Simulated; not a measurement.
Born–Oppenheimer molecular dynamics of a periodic cell of 35 atoms, Rb$_{4}$Be$_{8}$B$_{4}$O$_{12}$F$_{7}$ (host RbBe2BO3F2, host structure R32, one F atom removed). It starts from an unrelaxed structure (largest force component 1.52 eV/Å).

Method: DFT PBE, scalar-relativistic, plane waves, PAW. Settings: accuracy low, cutoff 420 eV, k mesh 1x1x1, fermi-dirac smearing 0.05 eV, no spin polarisation.

```yaml
ensemble: NVT, Nosé–Hoover chain
time_step: 1 fs
steps_asked: 70
set_temperature: 900 K
thermostat: time constant 50 fs, chain length 3
seed: 835110
```

Frames 5 fs apart, positions in Å, forces in eV/Å.

Velocities at 0.0 fs (Å/ps):

```
Rb -3.78 0.82 0.02
Be 3.12 17.41 4.94
Be -1.15 -18.36 -7.48
B 12.88 -3.31 0.17
O 0.48 4.27 -7.91
O 4.61 2.57 1.43
O 4.13 1.99 1.09
F -7.80 -0.65 6.40
F -6.10 7.43 1.02
Rb 4.30 5.26 -1.31
Be -6.43 -10.11 -14.01
Be -2.30 5.39 2.03
B 7.40 -9.47 8.69
O -3.10 5.46 0.63
O 8.19 1.43 -8.67
O 4.95 -7.69 7.80
F 3.20 -1.00 3.22
Rb 3.88 -3.60 -0.43
Be 14.91 8.13 14.76
Be -3.83 0.28 -6.17
B -7.04 10.64 3.24
O 2.14 -8.24 0.16
O -9.32 3.40 9.59
O 1.02 -1.29 9.54
F -8.35 -9.63 -10.29
F 5.60 -5.57 -0.37
Rb -4.34 -1.78 -2.14
Be 5.88 -1.38 8.74
Be -0.81 -3.28 -13.48
B -4.92 9.26 -1.89
O -0.87 5.80 -14.10
O 8.11 10.33 8.98
O -3.00 6.66 2.34
F -12.29 -0.85 3.15
F 1.68 -16.82 4.31
```

```xyz
35
Lattice="-4.5618 -2.6338 6.9579 4.5618 -2.6338 6.9579 0.0000 5.2675 6.9579" Properties=species:S:1:pos:R:3:forces:R:3 time_fs=0.0 energy_less_start_eV=0.000 T=900
Rb 0.000 0.000 0.000 0.00 -0.15 0.06
Be 0.000 0.000 4.059 0.01 0.01 0.21
Be 0.000 0.000 16.815 -0.09 -0.15 -0.21
B 0.000 0.000 10.437 -0.21 0.35 -0.05
O 0.704 -1.220 10.437 -0.45 0.08 0.36
O -1.408 0.000 10.437 0.78 -0.06 0.00
O 0.704 1.220 10.437 -0.36 -0.72 0.03
F 0.000 0.000 5.637 0.00 0.01 -0.55
F 0.000 0.000 15.236 0.02 0.00 0.55
Rb 0.000 -2.634 6.958 0.00 0.00 -0.03
Be 0.000 -2.634 11.017 0.00 0.00 -1.52
Be 0.000 2.634 9.857 0.00 0.00 -0.21
B 0.000 2.634 3.479 0.00 0.00 0.00
O 0.704 1.414 3.479 -0.32 0.59 0.00
O 3.153 0.000 10.437 0.67 -0.02 0.00
O -3.858 1.220 10.437 -0.35 -0.57 0.00
F 0.000 2.634 8.279 0.00 0.00 0.55
Rb -2.281 1.317 6.958 0.13 0.07 0.06
Be -2.281 1.317 11.017 -0.01 0.00 0.21
Be 2.281 -1.317 9.857 0.17 0.00 -0.21
B 2.281 -1.317 3.479 -0.20 -0.36 -0.05
O 2.985 2.731 10.437 -0.33 0.70 0.00
O 0.873 -1.317 3.479 0.81 0.04 0.03
O -1.577 -2.731 10.437 0.15 -0.43 0.36
F -2.281 1.317 12.595 -0.01 0.00 -0.55
F 2.281 -1.317 8.279 -0.01 0.02 0.55
Rb 2.281 1.317 6.958 -0.13 0.07 0.06
Be 2.281 1.317 11.017 0.01 -0.01 0.21
Be -2.281 -1.317 9.857 -0.09 0.15 -0.21
B -2.281 -1.317 3.479 0.41 0.01 -0.05
O -1.577 2.731 10.437 -0.44 0.68 0.03
O 0.873 -3.951 10.437 0.30 0.35 0.36
O -1.577 -0.097 3.479 -0.44 -0.64 0.00
F 2.281 1.317 12.595 0.00 -0.01 -0.55
F -2.281 -1.317 8.279 -0.01 -0.02 0.55
35
Lattice="-4.5618 -2.6338 6.9579 4.5618 -2.6338 6.9579 0.0000 5.2675 6.9579" Properties=species:S:1:pos:R:3:forces:R:3 time_fs=5.0 energy_less_start_eV=0.535 T=779
Rb -0.019 0.004 0.000 -0.03 -0.19 0.02
Be 0.013 0.084 4.086 -0.65 -0.84 0.13
Be -0.007 -0.092 16.778 -0.15 0.22 0.54
B 0.055 -0.007 10.437 -1.87 1.54 -0.14
O 0.705 -1.201 10.400 0.23 -1.29 0.30
O -1.379 0.011 10.443 0.86 -0.33 -0.21
O 0.723 1.224 10.443 -0.12 -0.53 0.13
F -0.039 -0.003 5.665 0.13 0.25 -0.60
F -0.030 0.037 15.245 0.20 -0.15 0.32
Rb 0.021 -2.607 6.951 0.02 -0.06 -0.06
Be -0.030 -2.682 10.929 0.58 0.67 -0.85
Be -0.011 2.659 9.864 0.06 -0.30 -0.17
B 0.033 2.596 3.520 -1.18 2.48 -0.57
O 0.691 1.439 3.482 1.40 -2.00 0.05
O 3.197 0.006 10.395 -0.28 -0.15 0.51
O -3.835 1.179 10.475 -0.17 0.33 -0.28
F 0.016 2.629 8.298 0.08 0.11 0.30
Rb -2.261 1.299 6.956 0.08 0.13 0.11
Be -2.209 1.355 11.085 -0.44 -0.45 -1.80
Be 2.266 -1.315 9.825 0.59 0.13 0.25
B 2.246 -1.278 3.495 0.34 -2.48 0.08
O 2.991 2.700 10.438 -0.99 2.10 0.11
O 0.834 -1.298 3.527 1.60 0.39 -0.10
O -1.572 -2.739 10.486 -0.44 -0.02 -0.16
F -2.322 1.269 12.543 0.24 0.27 1.12
F 2.309 -1.345 8.279 -0.12 0.05 0.12
Rb 2.259 1.308 6.947 -0.08 0.08 0.12
Be 2.310 1.310 11.060 -0.18 0.03 -0.53
Be -2.284 -1.328 9.793 0.27 0.68 1.28
B -2.295 -1.272 3.469 1.75 -0.34 0.02
O -1.585 2.765 10.368 -0.57 0.51 0.63
O 0.910 -3.899 10.483 -1.53 -0.63 -0.14
O -1.594 -0.068 3.491 0.17 -0.14 0.00
F 2.220 1.312 12.608 0.24 -0.10 -0.25
F -2.273 -1.401 8.302 -0.06 0.02 -0.28
35
Lattice="-4.5618 -2.6338 6.9579 4.5618 -2.6338 6.9579 0.0000 5.2675 6.9579" Properties=species:S:1:pos:R:3:forces:R:3 time_fs=10.0 energy_less_start_eV=1.226 T=624
Rb -0.038 0.007 0.000 0.00 -0.21 0.01
Be 0.009 0.145 4.117 -0.74 -1.38 -0.01
Be -0.018 -0.177 16.755 -0.28 0.62 0.85
B 0.072 0.015 10.434 -1.50 0.51 -0.19
O 0.708 -1.200 10.368 0.19 -1.04 0.23
O -1.337 0.018 10.447 0.00 -0.10 -0.35
O 0.739 1.222 10.450 0.07 0.12 0.12
F -0.076 -0.002 5.686 0.18 0.39 -0.53
F -0.058 0.072 15.257 0.31 -0.33 0.23
Rb 0.043 -2.581 6.944 0.00 -0.10 -0.04
Be -0.044 -2.711 10.818 0.78 1.34 -0.41
Be -0.021 2.677 9.867 0.26 -0.26 -0.07
B 0.042 2.606 3.549 -0.68 1.36 -0.90
O 0.696 1.438 3.486 1.54 -1.78 0.10
O 3.237 0.011 10.360 -1.37 0.10 0.83
O -3.815 1.144 10.509 0.02 1.66 -0.67
F 0.033 2.626 8.321 0.13 0.15 0.08
Rb -2.241 1.282 6.954 0.03 0.16 0.12
Be -2.148 1.382 11.108 -0.64 -0.61 -2.81
Be 2.266 -1.310 9.800 0.57 0.13 0.61
B 2.218 -1.289 3.513 0.90 -1.96 0.21
O 2.983 2.698 10.441 -0.98 1.76 0.23
O 0.819 -1.275 3.573 1.47 0.02 -0.28
O -1.573 -2.749 10.533 -0.95 -0.14 -0.44
F -2.360 1.225 12.505 0.37 0.38 2.15
F 2.335 -1.372 8.282 -0.15 0.09 -0.27
Rb 2.237 1.300 6.937 -0.05 0.09 0.12
Be 2.333 1.304 11.090 -0.45 0.08 -0.92
Be -2.281 -1.323 9.762 0.27 0.57 2.34
B -2.275 -1.234 3.460 0.68 -0.40 0.15
O -1.601 2.806 10.308 -0.16 -0.24 1.00
O 0.928 -3.857 10.527 -1.24 -1.38 -0.39
O -1.608 -0.040 3.502 0.95 0.42 0.02
F 2.162 1.307 12.617 0.48 -0.15 -0.15
F -2.265 -1.485 8.322 -0.02 0.10 -0.99
35
Lattice="-4.5618 -2.6338 6.9579 4.5618 -2.6338 6.9579 0.0000 5.2675 6.9579" Properties=species:S:1:pos:R:3:forces:R:3 time_fs=15.0 energy_less_start_eV=1.508 T=565
Rb -0.057 0.010 0.001 0.11 -0.20 0.01
Be -0.013 0.171 4.147 -0.30 -1.44 -0.25
Be -0.036 -0.246 16.753 -0.27 1.29 0.61
B 0.059 0.048 10.426 0.64 -1.19 -0.24
O 0.714 -1.214 10.339 -0.31 0.14 0.19
O -1.297 0.024 10.445 -1.68 0.24 -0.45
O 0.756 1.220 10.460 -0.04 0.54 -0.01
F -0.111 0.003 5.701 0.16 0.41 -0.37
F -0.081 0.103 15.273 0.34 -0.56 0.41
Rb 0.065 -2.555 6.938 -0.07 -0.13 -0.01
Be -0.040 -2.706 10.695 0.33 1.59 -0.23
Be -0.023 2.689 9.869 0.50 0.04 0.12
B 0.038 2.643 3.558 0.73 -1.74 -0.92
O 0.723 1.413 3.492 0.35 0.53 0.26
O 3.256 0.018 10.338 -1.87 0.48 0.90
O -3.795 1.133 10.533 0.06 2.46 -1.06
F 0.052 2.624 8.345 0.15 0.14 -0.11
Rb -2.221 1.264 6.953 -0.04 0.18 0.11
Be -2.104 1.393 11.061 -1.09 -0.65 -1.29
Be 2.281 -1.301 9.790 0.30 0.08 0.59
B 2.210 -1.341 3.536 0.91 0.29 0.36
O 2.961 2.721 10.447 -0.35 0.14 0.29
O 0.826 -1.252 3.615 0.76 -0.83 -0.48
O -1.588 -2.761 10.574 -0.57 -0.27 -0.47
F -2.394 1.186 12.491 0.73 0.57 1.10
F 2.359 -1.397 8.281 -0.13 0.17 -0.37
Rb 2.215 1.291 6.927 -0.03 0.12 0.07
Be 2.345 1.300 11.096 -0.78 0.13 -0.75
Be -2.272 -1.304 9.790 0.04 -0.20 1.69
B -2.241 -1.204 3.454 -1.38 -0.11 0.41
O -1.619 2.843 10.263 0.56 -1.12 1.06
O 0.928 -3.834 10.566 0.13 -1.72 -0.52
O -1.608 -0.007 3.515 1.32 0.42 0.07
F 2.110 1.299 12.625 0.73 -0.17 -0.33
F -2.258 -1.568 8.332 0.06 0.38 -0.40
35
Lattice="-4.5618 -2.6338 6.9579 4.5618 -2.6338 6.9579 0.0000 5.2675 6.9579" Properties=species:S:1:pos:R:3:forces:R:3 time_fs=20.0 energy_less_start_eV=1.750 T=520
Rb -0.076 0.012 0.001 0.24 -0.22 -0.02
Be -0.043 0.160 4.171 0.34 -1.18 -0.48
Be -0.061 -0.281 16.768 -0.14 1.73 0.23
B 0.058 0.058 10.414 1.68 -1.26 -0.16
O 0.715 -1.226 10.312 -0.38 0.85 0.04
O -1.280 0.033 10.437 -2.21 0.18 -0.57
O 0.773 1.226 10.469 -0.47 0.12 -0.23
F -0.144 0.013 5.710 0.18 0.36 -0.22
F -0.101 0.127 15.294 0.30 -0.68 0.59
Rb 0.086 -2.530 6.931 -0.18 -0.19 -0.02
Be -0.027 -2.661 10.566 -0.12 0.63 0.26
Be -0.013 2.702 9.873 0.50 0.28 0.31
B 0.049 2.648 3.547 1.10 -1.86 -0.70
O 0.755 1.394 3.502 -0.65 1.65 0.43
O 3.249 0.031 10.328 -0.92 0.54 0.89
O -3.775 1.157 10.542 -0.71 1.33 -1.35
F 0.073 2.624 8.367 0.18 0.12 -0.31
Rb -2.202 1.248 6.952 -0.13 0.22 0.15
Be -2.090 1.387 10.979 -1.51 -0.41 0.39
Be 2.304 -1.290 9.796 0.18 0.07 0.22
B 2.220 -1.386 3.566 -0.13 2.82 0.40
O 2.934 2.746 10.457 0.93 -2.13 0.24
O 0.844 -1.241 3.651 -0.01 -1.39 -0.53
O -1.611 -2.776 10.608 0.57 0.18 -0.48
F -2.418 1.153 12.492 1.05 0.68 -0.02
F 2.382 -1.421 8.276 -0.16 0.25 -0.16
Rb 2.192 1.283 6.917 0.01 0.17 0.03
Be 2.336 1.299 11.083 -0.88 0.13 -0.29
Be -2.260 -1.290 9.862 -0.05 -1.03 0.32
B -2.235 -1.177 3.458 -1.69 -0.15 0.51
O -1.630 2.865 10.233 0.91 -1.14 1.04
O 0.929 -3.837 10.598 0.32 -0.90 -0.60
O -1.590 0.032 3.528 0.83 -0.37 0.07
F 2.067 1.289 12.628 0.92 -0.17 -0.55
F -2.250 -1.646 8.336 0.12 0.76 0.57
35
Lattice="-4.5618 -2.6338 6.9579 4.5618 -2.6338 6.9579 0.0000 5.2675 6.9579" Properties=species:S:1:pos:R:3:forces:R:3 time_fs=25.0 energy_less_start_eV=1.819 T=517
Rb -0.094 0.014 0.001 0.36 -0.29 -0.08
Be -0.065 0.116 4.183 0.75 -0.74 -0.45
Be -0.091 -0.271 16.790 -0.07 1.61 0.11
B 0.090 0.042 10.397 -0.16 0.03 0.05
O 0.711 -1.226 10.286 0.13 0.92 -0.18
O -1.293 0.045 10.420 -0.50 -0.32 -0.69
O 0.782 1.234 10.475 -0.90 -0.59 -0.47
F -0.175 0.029 5.717 0.33 0.24 -0.19
F -0.117 0.142 15.322 0.26 -0.59 0.48
Rb 0.107 -2.504 6.924 -0.26 -0.28 -0.09
Be -0.016 -2.600 10.444 -0.34 -1.06 1.00
Be 0.010 2.722 9.886 0.16 0.17 0.31
B 0.082 2.614 3.521 0.09 0.43 -0.36
O 0.779 1.398 3.518 -0.98 1.19 0.50
O 3.229 0.052 10.332 0.63 0.02 0.75
O -3.765 1.200 10.530 -1.46 -0.58 -1.45
F 0.097 2.626 8.386 0.23 0.14 -0.41
Rb -2.182 1.231 6.951 -0.23 0.29 0.23
Be -2.115 1.371 10.905 -1.43 0.04 1.18
Be 2.333 -1.276 9.807 0.32 0.15 -0.16
B 2.229 -1.375 3.606 -0.10 2.04 0.15
O 2.920 2.742 10.471 1.04 -1.89 0.26
O 0.862 -1.250 3.679 -0.70 -1.14 -0.39
O -1.625 -2.788 10.636 1.53 1.06 -0.48
F -2.430 1.129 12.493 1.06 0.65 -0.43
F 2.404 -1.442 8.269 -0.25 0.33 0.16
Rb 2.169 1.276 6.907 0.07 0.26 0.06
Be 2.305 1.302 11.063 -0.46 0.15 0.14
Be -2.250 -1.302 9.944 0.06 -1.11 -0.67
B -2.262 -1.155 3.472 -0.09 -0.77 0.30
O -1.627 2.871 10.220 0.70 -0.27 1.13
O 0.933 -3.852 10.620 -0.58 0.48 -0.73
O -1.559 0.065 3.542 -0.28 -1.35 -0.08
F 2.035 1.277 12.624 0.96 -0.15 -0.59
F -2.240 -1.715 8.347 0.13 0.92 1.06
```

Of the whole run (70 fs, mean temperature of the second half 591 K): The conserved energy stayed within 0.2 meV per atom of its start (net change 0.19 meV per atom), so the integration is sound. The mean temperature of the second half is 34 % below the set value. A run of 0.07 ps of so small a system gives no equilibrium averages. Limits of this set-up: coarse k mesh, odd electron count without spin, low accuracy level.

Time of the run: 4.6 min on 1 thread of Arm Neoverse V2, with other jobs on the host, peak memory 0.6 GiB.
